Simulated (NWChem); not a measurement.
System: C$_{2}$H$_{2}$I$_{2}$; SMILES I/C=C\I

Program: NWChem. Medium grid unless said otherwise, to which SCAN and Minnesota functionals are sensitive. The geometry was optimised at PBE0/def2-SVP. def2 effective core potentials on I; no spin-orbit coupling. Total energies of different functionals are on different scales.

```csv
level,energy (Ha),highest occupied level (eV),orbital gap (eV),dipole (D)
B3LYP/def2-SVP,-672.9082,-6.63,5.25,1.02
PBE/def2-SVP,-672.5965,-5.81,3.72,0.94
BHandHLYP/def2-SVP,-672.5672,-7.79,7.63,1.13
PW91/def2-SVP,-672.8842,-5.85,3.71,0.94
r2SCAN/def2-SVP,-672.9035,-6.11,4.12,1.09
M06/def2-SVP,-672.7790,-6.85,5.68,0.79
PBE0/def2-SVP,-672.6524,-6.91,5.69,1.07
"LDA (Slater exchange, PW92)/def2-SVP",-671.1671,-5.96,3.66,1.02
MN15/def2-SVP,-671.1582,-7.40,6.83,1.00
HCTH/407/def2-SVP,-674.1603,-5.90,3.75,0.88
```
